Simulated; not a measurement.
**O started in the widest void in orthorhombic Pca2_1 HfO2, 97 atoms, charge 0**

Wanted: geometry and frontier levels of the defect cell, compared across PBEsol, HSE06 and r²SCAN.

All numbers are computed with an electronic-structure code (PAW, plane waves).

## 1. The starting cell

97 atoms (32 Hf, 65 O); a = 10.457 Å, b = 10.035 Å, c = 10.083 Å, α = 90.00°, β = 90.00°, γ = 90.00°. All atoms were shaken off their sites by about 0.02 Å along each axis. Defect site 1: (0.503, 0.176, 0.383).

Plan of the steps: (2) PBEsol relaxation at the single k point (¼, ¼, ¼), on 1 × NVIDIA GB200 with 8 threads of Arm Neoverse-V2; (3) HSE06 single point at the single k point (¼, ¼, ¼), on 1 × NVIDIA GB200 with 8 threads of Arm Neoverse-V2; (4) r²SCAN single point at the single k point (¼, ¼, ¼), on 1 × NVIDIA GB200 with 8 threads of Arm Neoverse-V2.

## 2. Relaxing the atoms with PBEsol

File in.yaml:

```yaml
crystal:
  lattice:
    - [10.456577, 0.000000, 0.000000]
    - [0.000000, 10.034553, 0.000000]
    - [0.000000, 0.000000, 10.083143]
  atoms:
    - { symbol: Hf, position: [0.018220, 0.130929, 0.124604] }
    - { symbol: Hf, position: [0.011811, 0.133252, 0.623909] }
    - { symbol: Hf, position: [0.015404, 0.635849, 0.121441] }
    - { symbol: Hf, position: [0.016688, 0.632363, 0.626093] }
    - { symbol: Hf, position: [0.517020, 0.130822, 0.123638] }
    - { symbol: Hf, position: [0.515556, 0.131169, 0.626273] }
    - { symbol: Hf, position: [0.515945, 0.633972, 0.119413] }
    - { symbol: Hf, position: [0.518351, 0.634651, 0.624898] }
    - { symbol: Hf, position: [0.485276, 0.367165, 0.374583] }
    - { symbol: Hf, position: [0.486212, 0.364841, 0.874321] }
    - { symbol: Hf, position: [0.484164, 0.867588, 0.372713] }
    - { symbol: Hf, position: [0.480576, 0.863049, 0.872092] }
    - { symbol: Hf, position: [0.980898, 0.367472, 0.377333] }
    - { symbol: Hf, position: [0.983624, 0.365324, 0.874684] }
    - { symbol: Hf, position: [0.983160, 0.864581, 0.373244] }
    - { symbol: Hf, position: [0.982146, 0.863241, 0.872390] }
    - { symbol: Hf, position: [0.266168, 0.366918, 0.121676] }
    - { symbol: Hf, position: [0.265866, 0.366081, 0.625575] }
    - { symbol: Hf, position: [0.267588, 0.865659, 0.127025] }
    - { symbol: Hf, position: [0.269324, 0.866003, 0.628224] }
    - { symbol: Hf, position: [0.767731, 0.364249, 0.122385] }
    - { symbol: Hf, position: [0.767779, 0.369943, 0.625144] }
    - { symbol: Hf, position: [0.767373, 0.861332, 0.123662] }
    - { symbol: Hf, position: [0.764597, 0.870187, 0.622793] }
    - { symbol: Hf, position: [0.235317, 0.133615, 0.372723] }
    - { symbol: Hf, position: [0.234594, 0.137349, 0.873705] }
    - { symbol: Hf, position: [0.231494, 0.632525, 0.378101] }
    - { symbol: Hf, position: [0.232467, 0.634549, 0.872708] }
    - { symbol: Hf, position: [0.732739, 0.135616, 0.374297] }
    - { symbol: Hf, position: [0.737668, 0.131742, 0.876165] }
    - { symbol: Hf, position: [0.730088, 0.631819, 0.373796] }
    - { symbol: Hf, position: [0.735762, 0.634131, 0.878465] }
    - { symbol: O, position: [0.183356, 0.031549, 0.057982] }
    - { symbol: O, position: [0.184972, 0.031975, 0.553513] }
    - { symbol: O, position: [0.183801, 0.538544, 0.055634] }
    - { symbol: O, position: [0.184461, 0.535261, 0.555774] }
    - { symbol: O, position: [0.686399, 0.034191, 0.060491] }
    - { symbol: O, position: [0.680509, 0.034689, 0.556855] }
    - { symbol: O, position: [0.684589, 0.530644, 0.058322] }
    - { symbol: O, position: [0.683830, 0.537097, 0.552625] }
    - { symbol: O, position: [0.315404, 0.465107, 0.304088] }
    - { symbol: O, position: [0.317313, 0.462589, 0.805594] }
    - { symbol: O, position: [0.319231, 0.967256, 0.305785] }
    - { symbol: O, position: [0.316447, 0.966732, 0.805226] }
    - { symbol: O, position: [0.813505, 0.465938, 0.304216] }
    - { symbol: O, position: [0.816680, 0.463982, 0.807881] }
    - { symbol: O, position: [0.813116, 0.965709, 0.305342] }
    - { symbol: O, position: [0.813925, 0.961116, 0.805106] }
    - { symbol: O, position: [0.432365, 0.463861, 0.054532] }
    - { symbol: O, position: [0.435058, 0.462756, 0.557252] }
    - { symbol: O, position: [0.430413, 0.962175, 0.054184] }
    - { symbol: O, position: [0.431261, 0.963425, 0.556404] }
    - { symbol: O, position: [0.938240, 0.466237, 0.056207] }
    - { symbol: O, position: [0.935025, 0.466167, 0.555015] }
    - { symbol: O, position: [0.935973, 0.966769, 0.052075] }
    - { symbol: O, position: [0.936038, 0.964663, 0.556679] }
    - { symbol: O, position: [0.065790, 0.037450, 0.306211] }
    - { symbol: O, position: [0.068365, 0.038404, 0.803254] }
    - { symbol: O, position: [0.064717, 0.538098, 0.308784] }
    - { symbol: O, position: [0.067173, 0.533269, 0.800638] }
    - { symbol: O, position: [0.562239, 0.033154, 0.306121] }
    - { symbol: O, position: [0.564507, 0.035980, 0.805708] }
    - { symbol: O, position: [0.565354, 0.536108, 0.303408] }
    - { symbol: O, position: [0.567585, 0.534890, 0.804774] }
    - { symbol: O, position: [0.383141, 0.228020, 0.249147] }
    - { symbol: O, position: [0.382304, 0.227501, 0.748786] }
    - { symbol: O, position: [0.383833, 0.725389, 0.250044] }
    - { symbol: O, position: [0.381709, 0.729088, 0.747410] }
    - { symbol: O, position: [0.887200, 0.229677, 0.251259] }
    - { symbol: O, position: [0.882158, 0.229907, 0.748884] }
    - { symbol: O, position: [0.880225, 0.733292, 0.250108] }
    - { symbol: O, position: [0.880598, 0.727884, 0.751254] }
    - { symbol: O, position: [0.133360, 0.270550, 0.251133] }
    - { symbol: O, position: [0.134071, 0.267524, 0.752302] }
    - { symbol: O, position: [0.133221, 0.768188, 0.251472] }
    - { symbol: O, position: [0.133504, 0.769743, 0.751174] }
    - { symbol: O, position: [0.635883, 0.267532, 0.248618] }
    - { symbol: O, position: [0.634878, 0.269872, 0.750374] }
    - { symbol: O, position: [0.629470, 0.769326, 0.251568] }
    - { symbol: O, position: [0.637438, 0.770377, 0.750627] }
    - { symbol: O, position: [0.120016, 0.272089, 0.500688] }
    - { symbol: O, position: [0.116312, 0.271146, 0.999994] }
    - { symbol: O, position: [0.116237, 0.767103, 0.502623] }
    - { symbol: O, position: [0.114966, 0.771182, 0.996733] }
    - { symbol: O, position: [0.615901, 0.272443, 0.495787] }
    - { symbol: O, position: [0.618877, 0.268709, 0.999942] }
    - { symbol: O, position: [0.617042, 0.767431, 0.503422] }
    - { symbol: O, position: [0.612904, 0.770273, 0.998698] }
    - { symbol: O, position: [0.366428, 0.228957, 0.497167] }
    - { symbol: O, position: [0.365016, 0.233770, 0.999208] }
    - { symbol: O, position: [0.368381, 0.733326, 0.498969] }
    - { symbol: O, position: [0.369601, 0.727127, 0.997150] }
    - { symbol: O, position: [0.865583, 0.230935, 0.499114] }
    - { symbol: O, position: [0.867253, 0.232253, 0.998922] }
    - { symbol: O, position: [0.871391, 0.729959, 0.497196] }
    - { symbol: O, position: [0.865798, 0.729976, 0.000978] }
    - { symbol: O, position: [0.499344, 0.179173, 0.381422] }
  symmetry: { detect: false }
kpoints:
  mp_grid: { grid: [1, 1, 1], shift: [0.25, 0.25, 0.25] }
hamiltonian:
  xc: pbesol
scf:
  occupations: { method: fermi_dirac, width: 0.01 }
relax:
  f_tol: 0.03
  max_steps: 80
  escape_saddle: false
  adjacent_minimum: "off"
output:
  forces: true
  eigenvalues: true
  populations: true
```

The run is started by

```
$ dft run in.yaml --threads 8 --pin off --max-ram 118750MiB --runs-dir r --events-out ev --progress --plain --backend cuda --devices 0, --max-vram 170GiB
```

Only the run's report was kept, not its log:

```tsv
item	value
plane waves	20751
k points	1
bands	734
electrons	1222
SCF iterations of the last step	6
free energy (eV)	-535764.0696
E at zero smearing (eV)	-535764.0696
Fermi energy (eV)	17.199
largest force (eV/Å)	0.024 on atom 11
```

Wall time 17 s (1 × NVIDIA GB200 with 8 threads of Arm Neoverse-V2, shared host); peak host memory 2 GiB.

The walk:

```tsv
accepted step	energy change (eV)	largest force component (eV/Å)	SCF cycles
1	0.000	7.655	15
2	-3.712	6.385	8
3	-5.066	4.286	7
4	-5.706	1.589	6
5	-6.081	0.701	7
6	-6.169	0.210	5
7	-6.190	0.169	6
8	-6.227	0.278	7
9	-6.255	0.568	6
10	-6.291	0.142	5
11	-6.359	0.398	8
12	-6.410	0.624	7
13	-6.534	0.417	6
14	-6.597	0.455	6
15	-6.605	0.317	5
16	-6.625	0.047	5
17	-6.626	0.040	7
18	-6.626	0.021	6
```

Largest shifts, less the median shift:

```tsv
atom	shift (Å)	dx	dy	dz
O97	1.613	0.754	-1.426	-0.024
O61	0.752	-0.066	-0.391	-0.639
O38	0.266	0.152	0.113	0.186
Hf5	0.230	-0.030	0.108	-0.201
O37	0.191	-0.020	0.035	-0.186
Hf11	0.176	-0.050	-0.134	0.103
Hf29	0.169	0.146	0.036	0.078
O52	0.156	0.042	-0.083	0.126
```

Distances from the placed atom O97:

```tsv
atom	before (Å)	after (Å)	own shift (Å)
O61	1.776	1.449	0.736
Hf11	3.132	2.073	0.168
Hf29	2.480	2.100	0.170
O38	2.970	2.366	0.275
O52	2.882	2.523	0.149
O77	2.149	2.633	0.128
Hf6	2.521	2.690	0.051
O47	3.993	2.711	0.044
```

Spacing of the frontier levels at the single k point (¼, ¼, ¼): 4.04 eV (15.180 to 19.217 eV).

## 3. Single point with HSE06

File in.yaml:

```yaml
crystal:
  lattice:
    - [10.456577, 0.000000, 0.000000]
    - [0.000000, 10.034553, 0.000000]
    - [0.000000, 0.000000, 10.083143]
  atoms:
    - { symbol: Hf, position: [0.015610, 0.135185, 0.123929] }
    - { symbol: Hf, position: [0.018161, 0.135260, 0.625802] }
    - { symbol: Hf, position: [0.013501, 0.638114, 0.124442] }
    - { symbol: Hf, position: [0.015957, 0.636452, 0.625460] }
    - { symbol: Hf, position: [0.513185, 0.143741, 0.104343] }
    - { symbol: Hf, position: [0.517155, 0.134531, 0.622897] }
    - { symbol: Hf, position: [0.516689, 0.633386, 0.125613] }
    - { symbol: Hf, position: [0.515819, 0.633502, 0.627269] }
    - { symbol: Hf, position: [0.484618, 0.361639, 0.372353] }
    - { symbol: Hf, position: [0.481189, 0.370640, 0.869025] }
    - { symbol: Hf, position: [0.478375, 0.856384, 0.383558] }
    - { symbol: Hf, position: [0.480913, 0.869135, 0.872748] }
    - { symbol: Hf, position: [0.986855, 0.368979, 0.374670] }
    - { symbol: Hf, position: [0.983144, 0.368819, 0.875797] }
    - { symbol: Hf, position: [0.982678, 0.867101, 0.374556] }
    - { symbol: Hf, position: [0.981292, 0.868634, 0.877978] }
    - { symbol: Hf, position: [0.264934, 0.369240, 0.124012] }
    - { symbol: Hf, position: [0.266945, 0.366721, 0.622056] }
    - { symbol: Hf, position: [0.266798, 0.868138, 0.125401] }
    - { symbol: Hf, position: [0.263992, 0.866873, 0.626068] }
    - { symbol: Hf, position: [0.765696, 0.366987, 0.124595] }
    - { symbol: Hf, position: [0.767088, 0.370658, 0.626218] }
    - { symbol: Hf, position: [0.757967, 0.873338, 0.128200] }
    - { symbol: Hf, position: [0.767072, 0.868317, 0.627381] }
    - { symbol: Hf, position: [0.233443, 0.133309, 0.373176] }
    - { symbol: Hf, position: [0.231972, 0.134361, 0.873464] }
    - { symbol: Hf, position: [0.231615, 0.632897, 0.373060] }
    - { symbol: Hf, position: [0.232571, 0.636235, 0.875335] }
    - { symbol: Hf, position: [0.745695, 0.141402, 0.382706] }
    - { symbol: Hf, position: [0.733417, 0.137049, 0.867966] }
    - { symbol: Hf, position: [0.735186, 0.632124, 0.376900] }
    - { symbol: Hf, position: [0.732925, 0.637528, 0.877224] }
    - { symbol: O, position: [0.182287, 0.037899, 0.057217] }
    - { symbol: O, position: [0.184426, 0.037878, 0.556895] }
    - { symbol: O, position: [0.182360, 0.537890, 0.056272] }
    - { symbol: O, position: [0.182462, 0.536329, 0.554549] }
    - { symbol: O, position: [0.683483, 0.039838, 0.042666] }
    - { symbol: O, position: [0.694122, 0.048088, 0.575971] }
    - { symbol: O, position: [0.684213, 0.537701, 0.056652] }
    - { symbol: O, position: [0.684274, 0.539378, 0.559642] }
    - { symbol: O, position: [0.315328, 0.461647, 0.307081] }
    - { symbol: O, position: [0.314613, 0.467387, 0.802812] }
    - { symbol: O, position: [0.313972, 0.960894, 0.312334] }
    - { symbol: O, position: [0.310674, 0.963818, 0.806204] }
    - { symbol: O, position: [0.815206, 0.462056, 0.307257] }
    - { symbol: O, position: [0.815005, 0.467742, 0.807037] }
    - { symbol: O, position: [0.810681, 0.967021, 0.308606] }
    - { symbol: O, position: [0.816812, 0.965600, 0.807347] }
    - { symbol: O, position: [0.432966, 0.465235, 0.054697] }
    - { symbol: O, position: [0.435391, 0.462988, 0.555636] }
    - { symbol: O, position: [0.426261, 0.971947, 0.044888] }
    - { symbol: O, position: [0.434304, 0.957369, 0.569525] }
    - { symbol: O, position: [0.932498, 0.466533, 0.056615] }
    - { symbol: O, position: [0.933903, 0.468192, 0.554461] }
    - { symbol: O, position: [0.931186, 0.965341, 0.060244] }
    - { symbol: O, position: [0.934627, 0.966761, 0.554740] }
    - { symbol: O, position: [0.064033, 0.037846, 0.306633] }
    - { symbol: O, position: [0.063468, 0.038491, 0.807564] }
    - { symbol: O, position: [0.065021, 0.537861, 0.303831] }
    - { symbol: O, position: [0.064983, 0.538076, 0.806520] }
    - { symbol: O, position: [0.554997, 0.996335, 0.243440] }
    - { symbol: O, position: [0.561440, 0.042407, 0.808056] }
    - { symbol: O, position: [0.567405, 0.529215, 0.304959] }
    - { symbol: O, position: [0.564834, 0.540686, 0.807742] }
    - { symbol: O, position: [0.385079, 0.225991, 0.245026] }
    - { symbol: O, position: [0.381505, 0.230741, 0.746861] }
    - { symbol: O, position: [0.380219, 0.726504, 0.249645] }
    - { symbol: O, position: [0.380704, 0.730059, 0.750904] }
    - { symbol: O, position: [0.885801, 0.232852, 0.251410] }
    - { symbol: O, position: [0.883607, 0.234032, 0.750226] }
    - { symbol: O, position: [0.881949, 0.732059, 0.251967] }
    - { symbol: O, position: [0.882269, 0.732198, 0.752031] }
    - { symbol: O, position: [0.133915, 0.271284, 0.250045] }
    - { symbol: O, position: [0.133107, 0.272228, 0.750114] }
    - { symbol: O, position: [0.131507, 0.771848, 0.250239] }
    - { symbol: O, position: [0.130862, 0.771928, 0.751708] }
    - { symbol: O, position: [0.633680, 0.255170, 0.246521] }
    - { symbol: O, position: [0.629691, 0.275679, 0.747032] }
    - { symbol: O, position: [0.634248, 0.760334, 0.254282] }
    - { symbol: O, position: [0.632364, 0.773730, 0.752869] }
    - { symbol: O, position: [0.119047, 0.271233, 0.499865] }
    - { symbol: O, position: [0.115969, 0.272043, 0.000265] }
    - { symbol: O, position: [0.116477, 0.771049, 0.499703] }
    - { symbol: O, position: [0.115945, 0.772510, 0.001502] }
    - { symbol: O, position: [0.622348, 0.276600, 0.498649] }
    - { symbol: O, position: [0.618804, 0.279791, 0.993836] }
    - { symbol: O, position: [0.617794, 0.770843, 0.504285] }
    - { symbol: O, position: [0.612892, 0.773562, 0.003359] }
    - { symbol: O, position: [0.368545, 0.228386, 0.497433] }
    - { symbol: O, position: [0.364071, 0.236509, 0.994068] }
    - { symbol: O, position: [0.365525, 0.726261, 0.501197] }
    - { symbol: O, position: [0.365852, 0.732396, 0.000930] }
    - { symbol: O, position: [0.872966, 0.234820, 0.503178] }
    - { symbol: O, position: [0.865875, 0.231579, 0.000269] }
    - { symbol: O, position: [0.867317, 0.732194, 0.501512] }
    - { symbol: O, position: [0.863198, 0.734673, 0.003010] }
    - { symbol: O, position: [0.570468, 0.039276, 0.379688] }
  symmetry: { detect: false }
kpoints:
  mp_grid: { grid: [1, 1, 1], shift: [0.25, 0.25, 0.25] }
hamiltonian:
  xc: hse06
scf:
  occupations: { method: fermi_dirac, width: 0.01 }
output:
  forces: true
  eigenvalues: true
  populations: true
  eigenstates: { kpoints: [[0.25, 0.25, 0.25]], e_range: [-6.0, 6.0], localisation: true }
```

The run is started by

```
$ dft run in.yaml --threads 8 --pin off --max-ram 118750MiB --runs-dir r --events-out ev --progress --plain --backend cuda --devices 0, --max-vram 170GiB
```

Only the run's report was kept, not its log:

```tsv
item	value
plane waves	20751
k points	1
bands	734
electrons	1222
SCF iterations	21
outer exchange loops	3
free energy (eV)	-540139.7409
E at zero smearing (eV)	-540139.7409
Fermi energy (eV)	17.164
largest force (eV/Å)	0.865 on atom 97
```

It took 51 s on 1 × NVIDIA GB200 with 8 threads of Arm Neoverse-V2, shared host; peak host memory 4.9 GiB.

At the single k point (¼, ¼, ¼) the filled levels end at 14.143 eV and the empty ones begin at 20.185 eV, a spacing of 6.04 eV.

Frontier states and how far they spread:

```tsv
level (eV)	spin	filling	atoms sharing it	main element	its share	largest atom
-0.25	both	2.00	38.4	O	0.95	–
-0.20	both	2.00	32.4	O	0.97	–
-0.18	both	2.00	37.7	O	0.97	–
0.00	both	2.00	8.4	O	0.96	O61 (0.24)
6.04	both	0.00	20.9	O	0.54	O61 (0.12)
6.14	both	0.00	54.4	Hf	0.60	–
6.18	both	0.00	49.1	Hf	0.58	–
6.29	both	0.00	58.4	Hf	0.60	–
```

The largest force by HSE06 is 0.87 eV/Å, on O97: the geometry is not this level's minimum.

## 4. r²SCAN single point

Edit in.yaml of step 3 so:

```diff
@@ -107,3 +107,3 @@
 hamiltonian:
-  xc: hse06
+  xc: r2scan
 scf:
```

The run is started by

```
$ dft run in.yaml --threads 8 --pin off --max-ram 118750MiB --runs-dir r --events-out ev --progress --plain --backend cuda --devices 0, --max-vram 170GiB
```

From the report of the run (the log itself wasn't saved):

```tsv
item	value
plane waves	26847
k points	1
bands	734
electrons	1222
SCF iterations	10
free energy (eV)	-540608.0576
E at zero smearing (eV)	-540608.0576
Fermi energy (eV)	17.274
largest force (eV/Å)	0.122 on atom 5
```

Run time: 4.8 s. Hardware: 1 × NVIDIA GB200 with 8 threads of Arm Neoverse-V2, shared host; peak host memory 3.6 GiB.

Top filled level 14.933 eV, lowest empty level 19.615 eV: 4.68 eV apart at the single k point (¼, ¼, ¼).

The states next to the gap (eigenstates.tsv), from the top filled level:

```tsv
level (eV)	spin	filling	atoms sharing it	main element	its share	largest atom
-0.32	both	2.00	37.3	O	0.95	–
-0.27	both	2.00	33.2	O	0.97	–
-0.25	both	2.00	35.6	O	0.97	–
0.00	both	2.00	6.7	O	0.95	O61 (0.29)
4.68	both	0.00	10.1	O	0.64	O61 (0.20)
4.91	both	0.00	48.2	Hf	0.62	–
4.94	both	0.00	44.7	Hf	0.61	–
5.05	both	0.00	54.9	Hf	0.62	–
```

The largest force by r²SCAN is 0.12 eV/Å, on Hf5: the geometry is not this level's minimum.

## 5. Results

```
             level         time  top filled to lowest empty (eV)
PBEsol, relaxation   17 s (GPU)                             4.04
             HSE06   51 s (GPU)                             6.04
            r²SCAN  4.8 s (GPU)                             4.68
```

```
     quantity                              value
   relaxation  18 recorded steps, 6.63 eV gained
largest shift                       1.61 Å (O97)
```

The relaxation lowers the energy by 6.63 eV; the largest shift is 1.61 Å (O97). At the same k points, PBEsol gives a spacing 2.01 eV smaller and r²SCAN gives a spacing 1.36 eV smaller than the 6.04 eV of HSE06. In a defect cell this spacing can involve defect levels, so it need not be the gap. The price of HSE06 is about 11 times the time of r²SCAN here.
